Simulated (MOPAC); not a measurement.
# AuNH4O (SMILES [NH3+][Au-][OH]): PM6

Aim: the vertical ionisation energy of AuNH4O at PM6, from 2 runs. 

The calculation is run with MOPAC 23.2.5.

1 further run of the same task is left out (set aside as unsound or not needed).

## Step 1: The system as given

The species is AuNH4O (7 atoms), meant as a singlet with charge 0. SMILES: `[NH3+][Au-][OH]`. The shape was relaxed beforehand at PM6. This is one conformer, not always the lowest.

Bond lengths: N1–Au2 2.333 Å, Au2–O3 2.094 Å, N1–H4 1.013 Å, N1–H5 1.014 Å, N1–H6 1.013 Å, O3–H7 0.921 Å. Angles: N1–Au2–O3 177.1°, Au2–N1–H4 112.3°, Au2–N1–H5 110.6°, Au2–N1–H6 111.5°, Au2–O3–H7 115.4°, H4–N1–H5 107.4°, H4–N1–H6 107.5°, H5–N1–H6 107.4°.

## Step 2: Vibrational wavenumbers at PM6

File input.mop:

```
force thermo(200,600,200) pm6 aux(precision=6) threads=1
PM6 frequencies

N -1.341529 1 0.756684 1 -0.256324 1
Au 0.731805 1 -0.256708 1 0.083011 1
O 2.639213 1 -1.077128 1 0.354055 1
H -2.051205 1 0.092257 1 -0.541247 1
H -1.278362 1 1.463200 1 -0.980894 1
H -1.672802 1 1.214398 1 0.585048 1
H 2.656202 1 -1.939789 1 0.676610 1
```

The run is started by

```sh
$ mopac input.mop
```

input.out, cut to the lines that bear on the results:

```text
MOPAC v23.2.5
PM6 CALCULATION RESULTS
[...]
           Empirical Formula: H4 N O Au  =     7 atoms
      MOLECULAR POINT GROUP   :   C1
[...]
 DIPOLE           X         Y         Z       TOTAL
 POINT-CHG.    -8.172    -1.472     0.008     8.303
 HYBRID        -1.101    -0.293     0.002     1.140
 SUM           -9.273    -1.766     0.010     9.439
          GRADIENT NORM =   0.00607
[...]
          ZERO POINT ENERGY      25.750 KCAL/MOL
[...]
 FREQUENCY            31.16         N 1 -- H 4         +33.9% (999.0%)     11.7%
[...]
 FREQUENCY            53.36         N 1 -- Au2         +25.9% (868.1%)      0.0%
[...]
 FREQUENCY          2426.58         O 3 -- H 7         +99.6% (100.0%)     98.7%
[...]
 FREQUENCY          2796.40         N 1 -- H 5         +63.4% ( 81.5%)     98.7%
[...]
 FREQUENCY          2798.59         N 1 -- H 4         +59.0% ( 78.7%)     98.4%
[...]
 FREQUENCY          2867.69         N 1 -- H 4         +34.7% ( 56.8%)     99.0%
[...]
   TEMP. (K)   PARTITION FUNCTION   H.O.F.    ENTHALPY  HEAT CAPACITY ENTROPY
                                   KCAL/MOL   CAL/MOLE    CAL/K/MOL  CAL/K/MOL
 298.00  VIB.     0.2523D+03                  2378.7717    12.5930    18.9733
         ROT.     0.2463D+05                   888.2803     2.9808    23.0750
         INT.     0.6216D+07                  3267.0520    15.5738    42.0483
         TRA.     0.3394D+28                  1480.4672     4.9680    42.2115
         TOT.                       58.199    4747.5192    20.5418    84.2598
 200.00  VIB.     0.6051D+02                  1261.9461    10.0237    14.4627
         ROT.     0.1354D+05                   596.1613     2.9808    21.8863
[...]
           FORCE CONSTANT IN CARTESIAN COORDINATES (Millidynes/A)
    ATOM   CHEMICAL       X               Y               Z
   NUMBER   SYMBOL  FORCE CONSTANT  FORCE CONSTANT  FORCE CONSTANT
      1       N        4.106273        6.462776        6.469233
      2      Au        2.940509        0.169020        0.115881
      3       O        2.563861        2.209643        0.012207
      4       H        0.970754        3.079592        1.778771
      5       H        0.905509        3.383936        1.534985
      6       H        0.940186        0.865835        4.020388
      7       H        1.227519        2.314731        0.001297
[...]
 * JOB ENDED NORMALLY *
[...]
```

Wall time 0.14 s (1 thread of Arm Neoverse N1, shared host).

## Step 3: The doublet cation: the energy at PM6

File input.mop:

```
DISP 1SCF CHARGE=1 PM6 AUX(PRECISION=6) T=10M THREADS=1
AuH4NO

N     -1.341529 +1     0.756684 +1    -0.256324 +1
Au     0.731805 +1    -0.256708 +1     0.083011 +1
O      2.639213 +1    -1.077128 +1     0.354055 +1
H     -2.051205 +1     0.092257 +1    -0.541247 +1
H     -1.278362 +1     1.463200 +1    -0.980894 +1
H     -1.672802 +1     1.214398 +1     0.585048 +1
H      2.656202 +1    -1.939789 +1     0.676610 +1
```

The run is started by

```sh
$ mopac input.mop
```

input.out, cut to the lines that bear on the results:

```text
MOPAC v23.2.5
PM6 CALCULATION RESULTS
[...]
           Empirical Formula: H4 N O Au  =     7 atoms
      MOLECULAR POINT GROUP   :   C1
[...]
     SCF FIELD WAS ACHIEVED
[...]
                              SUM =        271.11613 KCAL/MOL = FINAL HEAT OF FORMATION
          TOTAL ENERGY            =      -1060.67097 EV
          ELECTRONIC ENERGY       =      -2361.68509 EV
          CORE-CORE REPULSION     =       1301.01412 EV
          COSMO AREA              =         97.60 SQUARE ANGSTROMS
          COSMO VOLUME            =         73.62 CUBIC ANGSTROMS
          IONIZATION POTENTIAL    =         15.662652 EV
          ALPHA SOMO LUMO (EV)    =        -16.451 -8.120
          BETA  SOMO LUMO (EV)    =        -15.663 -8.438
          NO. OF ALPHA ELECTRONS  =         13
          NO. OF BETA  ELECTRONS  =         12
          MOLECULAR WEIGHT        =        231.0042         POINT GROUP:  C1
[...]
                             CARTESIAN COORDINATES
   1    N       -1.341529000     0.756684000    -0.256324000
   2   Au        0.731805000    -0.256708000     0.083011000
   3    O        2.639213000    -1.077128000     0.354055000
   4    H       -2.051205000     0.092257000    -0.541247000
   5    H       -1.278362000     1.463200000    -0.980894000
   6    H       -1.672802000     1.214398000     0.585048000
   7    H        2.656202000    -1.939789000     0.676610000
           Empirical Formula: H4 N O Au  =     7 atoms
      MOLECULAR POINT GROUP   :   C1
[...]
              NET ATOMIC CHARGES AND DIPOLE CONTRIBUTIONS
  ATOM NO.   TYPE          CHARGE      No. of ELECS.   s-Pop       p-Pop       d-Pop
    1          N          -0.609395        5.6094     1.55764     4.05176
    2         Au           1.019003        9.9810     1.47174     0.01954     8.48972
    3          O          -0.488591        6.4886     1.87168     4.61691
    4          H           0.255131        0.7449     0.74487
    5          H           0.255451        0.7445     0.74455
    6          H           0.255289        0.7447     0.74471
    7          H           0.313112        0.6869     0.68689
 DIPOLE           X         Y         Z       TOTAL
 POINT-CHG.    -4.259     0.709    -0.184     4.321
 HYBRID        -0.843     0.180    -0.051     0.863
 SUM           -5.102     0.889    -0.235     5.184
[...]
                    (S**2)  =    1.368226
[...]
 * JOB ENDED NORMALLY *
[...]
```

Wall time 0.06 s (1 thread of Arm Neoverse N1, shared host).

## Step 4: What came out

Level: PM6.

| quantity | value |
| --- | --- |
| run 2, PM6: heat of formation | 58.2 kcal/mol |
| run 2, PM6: lowest harmonic wavenumber | 31 cm⁻¹ |
| run 2, PM6: highest harmonic wavenumber | 2868 cm⁻¹ |
| run 2, PM6: zero-point energy | 107.7 kJ/mol |
| doublet cation: total energy | -38.97894 Eh |
| doublet cation: HOMO energy (over α and β) | -15.66 eV |
| doublet cation: LUMO energy (over α and β) | -8.44 eV |
| doublet cation: heat of formation | 271.1 kcal/mol |
| doublet cation: ⟨S²⟩ | 1.368 |
| vertical ionisation energy (to the doublet cation) | 9.233 eV |

In words: Removing an electron at fixed nuclei costs 9.23 eV (213 kcal/mol). All 15 modes (run 2, PM6) are real, so the shape is a minimum at this level. ⟨S²⟩ (doublet cation) is 1.37 where a pure doublet has 0.75: the reference is spin-contaminated.
